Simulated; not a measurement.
# Alloy of Ge and Sn (104 of 128 Ge sites exchanged), 128 atoms

Wanted: the relaxed alloy cell and its gap (PBEsol).

All numbers are computed with an electronic-structure code (PAW, plane waves).

### Step 1. The system as built

128 atoms (24 Ge, 104 Sn); a = 18.032 Å, b = 18.032 Å, c = 18.032 Å, α = 60.00°, β = 60.00°, γ = 60.00°. All atoms were shaken off their sites by about 0.02 Å along each axis.

Steps to follow: (2) PBEsol cell relaxation at the single k point (½, ½, ½), on 1 × NVIDIA GB200 with 8 threads of Arm Neoverse-V2.

### Step 2. Relaxing cell and atoms with PBEsol

Input file in.yaml:

```yaml
crystal:
  lattice:
    - [0.000000, 12.750719, 12.750719]
    - [12.750719, 0.000000, 12.750719]
    - [12.750719, 12.750719, 0.000000]
  atoms:
    - { symbol: Ge, position: [0.999157, 0.999779, 0.999675] }
    - { symbol: Ge, position: [0.999072, 0.497168, 0.501771] }
    - { symbol: Ge, position: [0.750407, 0.251883, 0.746398] }
    - { symbol: Ge, position: [0.060120, 0.561996, 0.063617] }
    - { symbol: Ge, position: [0.000692, 0.001110, 0.749702] }
    - { symbol: Ge, position: [0.500793, 0.499160, 0.748798] }
    - { symbol: Ge, position: [0.748642, 0.750619, 0.499597] }
    - { symbol: Ge, position: [0.062877, 0.062558, 0.312593] }
    - { symbol: Ge, position: [0.813007, 0.312709, 0.559918] }
    - { symbol: Ge, position: [0.246261, 0.000553, 0.250702] }
    - { symbol: Ge, position: [0.498473, 0.750264, 0.000440] }
    - { symbol: Ge, position: [0.314306, 0.561048, 0.310822] }
    - { symbol: Ge, position: [0.561795, 0.812395, 0.062816] }
    - { symbol: Ge, position: [0.810324, 0.562402, 0.313556] }
    - { symbol: Ge, position: [0.311787, 0.561423, 0.814429] }
    - { symbol: Ge, position: [0.562010, 0.812452, 0.562357] }
    - { symbol: Ge, position: [0.247571, 0.503885, 0.000809] }
    - { symbol: Ge, position: [0.750926, 0.999884, 0.498076] }
    - { symbol: Ge, position: [0.999656, 0.250654, 0.748889] }
    - { symbol: Ge, position: [0.249410, 0.498929, 0.501768] }
    - { symbol: Ge, position: [0.999894, 0.750148, 0.748914] }
    - { symbol: Ge, position: [0.565625, 0.312427, 0.311574] }
    - { symbol: Ge, position: [0.814624, 0.560494, 0.062589] }
    - { symbol: Ge, position: [0.815680, 0.062692, 0.560212] }
    - { symbol: Sn, position: [0.501251, 0.000378, 0.000209] }
    - { symbol: Sn, position: [0.000918, 0.500885, 0.999319] }
    - { symbol: Sn, position: [0.998641, 0.999444, 0.498753] }
    - { symbol: Sn, position: [0.250686, 0.249030, 0.251451] }
    - { symbol: Sn, position: [0.499584, 0.499205, 0.001890] }
    - { symbol: Sn, position: [0.502698, 0.999440, 0.499294] }
    - { symbol: Sn, position: [0.751674, 0.250441, 0.249229] }
    - { symbol: Sn, position: [0.249759, 0.749080, 0.250503] }
    - { symbol: Sn, position: [0.248054, 0.251915, 0.749031] }
    - { symbol: Sn, position: [0.500424, 0.500903, 0.497383] }
    - { symbol: Sn, position: [0.750569, 0.748813, 0.250421] }
    - { symbol: Sn, position: [0.253066, 0.748144, 0.748526] }
    - { symbol: Sn, position: [0.748889, 0.750790, 0.749107] }
    - { symbol: Sn, position: [0.061101, 0.064790, 0.061268] }
    - { symbol: Sn, position: [0.561650, 0.063334, 0.061126] }
    - { symbol: Sn, position: [0.064291, 0.060995, 0.561072] }
    - { symbol: Sn, position: [0.312311, 0.315508, 0.310382] }
    - { symbol: Sn, position: [0.560567, 0.565040, 0.061086] }
    - { symbol: Sn, position: [0.563114, 0.061026, 0.560935] }
    - { symbol: Sn, position: [0.812005, 0.311828, 0.311834] }
    - { symbol: Sn, position: [0.062553, 0.562961, 0.563070] }
    - { symbol: Sn, position: [0.313682, 0.812719, 0.310643] }
    - { symbol: Sn, position: [0.313583, 0.311034, 0.813670] }
    - { symbol: Sn, position: [0.561941, 0.559174, 0.564315] }
    - { symbol: Sn, position: [0.813510, 0.812314, 0.311123] }
    - { symbol: Sn, position: [0.813834, 0.308466, 0.813336] }
    - { symbol: Sn, position: [0.314085, 0.811608, 0.813856] }
    - { symbol: Sn, position: [0.812593, 0.810275, 0.813331] }
    - { symbol: Sn, position: [0.998885, 0.001217, 0.250219] }
    - { symbol: Sn, position: [0.249064, 0.249715, 0.000683] }
    - { symbol: Sn, position: [0.502107, 0.998269, 0.249528] }
    - { symbol: Sn, position: [0.752238, 0.250159, 0.998654] }
    - { symbol: Sn, position: [0.002002, 0.500567, 0.248993] }
    - { symbol: Sn, position: [0.252685, 0.749942, 0.998432] }
    - { symbol: Sn, position: [0.249839, 0.248034, 0.499766] }
    - { symbol: Sn, position: [0.498797, 0.500932, 0.250631] }
    - { symbol: Sn, position: [0.750192, 0.749825, 0.001137] }
    - { symbol: Sn, position: [0.500191, 0.999772, 0.751746] }
    - { symbol: Sn, position: [0.751629, 0.248535, 0.502172] }
    - { symbol: Sn, position: [0.002273, 0.497920, 0.750451] }
    - { symbol: Sn, position: [0.249145, 0.752029, 0.499870] }
    - { symbol: Sn, position: [0.312783, 0.312730, 0.061730] }
    - { symbol: Sn, position: [0.560652, 0.060497, 0.314693] }
    - { symbol: Sn, position: [0.814532, 0.311923, 0.060769] }
    - { symbol: Sn, position: [0.059950, 0.563824, 0.314027] }
    - { symbol: Sn, position: [0.311579, 0.811947, 0.061583] }
    - { symbol: Sn, position: [0.063263, 0.062776, 0.812252] }
    - { symbol: Sn, position: [0.311773, 0.312007, 0.563929] }
    - { symbol: Sn, position: [0.563449, 0.562743, 0.310963] }
    - { symbol: Sn, position: [0.814091, 0.812329, 0.062172] }
    - { symbol: Sn, position: [0.566100, 0.061004, 0.811755] }
    - { symbol: Sn, position: [0.063335, 0.563187, 0.810969] }
    - { symbol: Sn, position: [0.314095, 0.809659, 0.562926] }
    - { symbol: Sn, position: [0.563714, 0.562908, 0.809371] }
    - { symbol: Sn, position: [0.811089, 0.813186, 0.563065] }
    - { symbol: Sn, position: [0.999720, 0.251130, 0.999673] }
    - { symbol: Sn, position: [0.498278, 0.251016, 0.002707] }
    - { symbol: Sn, position: [0.748760, 0.001911, 0.249727] }
    - { symbol: Sn, position: [0.000496, 0.748519, 0.998339] }
    - { symbol: Sn, position: [0.999713, 0.249819, 0.500646] }
    - { symbol: Sn, position: [0.249314, 0.500532, 0.251314] }
    - { symbol: Sn, position: [0.251247, 0.000352, 0.748948] }
    - { symbol: Sn, position: [0.497909, 0.250236, 0.501451] }
    - { symbol: Sn, position: [0.748528, 0.500288, 0.252807] }
    - { symbol: Sn, position: [0.749402, 0.001099, 0.748578] }
    - { symbol: Sn, position: [0.000914, 0.749359, 0.500417] }
    - { symbol: Sn, position: [0.248890, 0.498947, 0.752172] }
    - { symbol: Sn, position: [0.500877, 0.750360, 0.500942] }
    - { symbol: Sn, position: [0.749558, 0.501812, 0.748650] }
    - { symbol: Sn, position: [0.062709, 0.313310, 0.060983] }
    - { symbol: Sn, position: [0.310665, 0.063654, 0.311338] }
    - { symbol: Sn, position: [0.561978, 0.313555, 0.062071] }
    - { symbol: Sn, position: [0.812548, 0.060443, 0.312859] }
    - { symbol: Sn, position: [0.063509, 0.813984, 0.060284] }
    - { symbol: Sn, position: [0.060900, 0.313777, 0.563029] }
    - { symbol: Sn, position: [0.312469, 0.062777, 0.813391] }
    - { symbol: Sn, position: [0.561180, 0.312358, 0.563489] }
    - { symbol: Sn, position: [0.815013, 0.061962, 0.811222] }
    - { symbol: Sn, position: [0.061272, 0.809926, 0.564344] }
    - { symbol: Sn, position: [0.811854, 0.562826, 0.811640] }
    - { symbol: Sn, position: [0.248993, 0.001380, 0.998734] }
    - { symbol: Sn, position: [0.750498, 0.999992, 0.998768] }
    - { symbol: Sn, position: [0.003024, 0.248568, 0.250428] }
    - { symbol: Sn, position: [0.252573, 0.000480, 0.496699] }
    - { symbol: Sn, position: [0.499646, 0.249518, 0.249081] }
    - { symbol: Sn, position: [0.753008, 0.501603, 0.995599] }
    - { symbol: Sn, position: [0.000896, 0.749065, 0.248820] }
    - { symbol: Sn, position: [0.499526, 0.751078, 0.249045] }
    - { symbol: Sn, position: [0.503020, 0.248863, 0.749797] }
    - { symbol: Sn, position: [0.748892, 0.500753, 0.500389] }
    - { symbol: Sn, position: [0.498266, 0.750763, 0.750020] }
    - { symbol: Sn, position: [0.310576, 0.063792, 0.063239] }
    - { symbol: Sn, position: [0.813802, 0.061724, 0.063527] }
    - { symbol: Sn, position: [0.062837, 0.312843, 0.310187] }
    - { symbol: Sn, position: [0.312227, 0.562442, 0.063092] }
    - { symbol: Sn, position: [0.311827, 0.061394, 0.563204] }
    - { symbol: Sn, position: [0.061605, 0.812548, 0.314456] }
    - { symbol: Sn, position: [0.060997, 0.313442, 0.811035] }
    - { symbol: Sn, position: [0.311135, 0.563911, 0.562129] }
    - { symbol: Sn, position: [0.561895, 0.813709, 0.311029] }
    - { symbol: Sn, position: [0.564816, 0.311354, 0.812710] }
    - { symbol: Sn, position: [0.814762, 0.561482, 0.561152] }
    - { symbol: Sn, position: [0.065344, 0.812734, 0.810173] }
    - { symbol: Sn, position: [0.563914, 0.813270, 0.812152] }
kpoints:
  mp_grid: { grid: [1, 1, 1], shift: [0.5, 0.5, 0.5] }
hamiltonian:
  xc: pbesol
scf:
  occupations: { method: fermi_dirac, width: 0.01 }
relax:
  f_tol: 0.03
  max_steps: 80
  escape_saddle: false
  adjacent_minimum: "off"
  cell: { fix: [shape] }
output:
  forces: true
  eigenvalues: true
  populations: true
```

Started as:

```bash
$ dft run in.yaml --threads 8 --pin off --max-ram 118750MiB --runs-dir r --events-out ev --progress --plain --backend cuda --devices 0, --max-vram 170GiB
```

Only the run's report was kept, not its log:

```
                           item              value
                    plane waves              81451
                       k points                  1
                          bands               1076
                      electrons               1792
SCF iterations of the last step                  6
               free energy (eV)       -720854.2528
        E at zero smearing (eV)       -720854.2494
              Fermi energy (eV)              7.423
           largest force (eV/Å)  0.028 on atom 122
                 pressure (GPa)               0.00
```

Run time: 16 s. Hardware: 1 × NVIDIA GB200 with 8 threads of Arm Neoverse-V2, shared host; peak host memory 3.5 GiB.

Recorded steps of the relaxation (solves on a freshly chosen basis count as rows, and their energies jump a little):

```
accepted step  energy change (eV)  largest force component (eV/Å)  SCF cycles  pressure (GPa)
            1               0.000                           1.205          11            0.59
            2              -4.452                           0.558           9           -0.58
            3              -5.157                           0.182           8            0.12
            4              -5.188                           0.197           7            0.02
            5              -5.233                           0.047           6            0.02
            6              -5.240                           0.020           6            0.00
            7              -5.242                           0.020           6            0.00
```

Largest shifts, less the median shift:

```
 atom  shift (Å)      dx      dy      dz
Sn110      0.217   0.183   0.108   0.041
 Sn91      0.204   0.113   0.060   0.159
 Sn26      0.201   0.195   0.012   0.047
 Sn45      0.199  -0.195  -0.040   0.006
 Ge17      0.199  -0.090  -0.171  -0.046
 Sn66      0.198   0.124  -0.101   0.117
  Ge6      0.195   0.069  -0.083  -0.162
 Sn78      0.195  -0.106  -0.100  -0.129
```

|  | before | after | change |
| --- | --- | --- | --- |
| a (Å) | 18.032 | 18.053 | +0.11 % |
| b (Å) | 18.032 | 18.053 | +0.11 % |
| c (Å) | 18.032 | 18.053 | +0.11 % |
| volume (Å³/atom) | 32.391 | 32.503 | +0.34 % |

Bond lengths by pair after relaxation (within a distance cut, which drops stretched bonds):

```
 pair  count  mean (Å)  spread (Å)  least   most
Ge–Ge      9     2.517       0.016  2.489  2.540
Ge–Sn     78     2.678       0.022  2.635  2.729
Sn–Sn    169     2.822       0.019  2.781  2.916
```

Spacing of the frontier levels at the single k point (½, ½, ½): 0.07 eV (7.388 to 7.456 eV).

### Step 3. Summary of results

| level | time | top filled to lowest empty (eV) |
| --- | --- | --- |
| PBEsol, relaxation | 16 s (GPU) | 0.07 |

| quantity | value |
| --- | --- |
| relaxation | 7 recorded steps, 5.24 eV gained |
| largest shift | 0.22 Å (Sn110) |
| relaxed cell | a = 18.053 Å, b = 18.053 Å, c = 18.053 Å, α = 60.00°, β = 60.00°, γ = 60.00° |
| mean bonds | Ge–Ge 2.517, Ge–Sn 2.678, Sn–Sn 2.822 Å |

The relaxation lowers the energy by 5.24 eV; the largest shift is 0.22 Å (Sn110), while the volume changes by +0.3 %. The mean lengths of the listed bonds run from Ge–Ge 2.52 Å to Sn–Sn 2.82 Å. A spacing under 0.2 eV need not be a band gap: disorder can split levels that lie at the Fermi energy. Spin–orbit coupling is left out, which matters for the band edges of the heavier elements here. With one k point the spacing samples only the states that fold onto it, so it can exceed the gap over the zone.
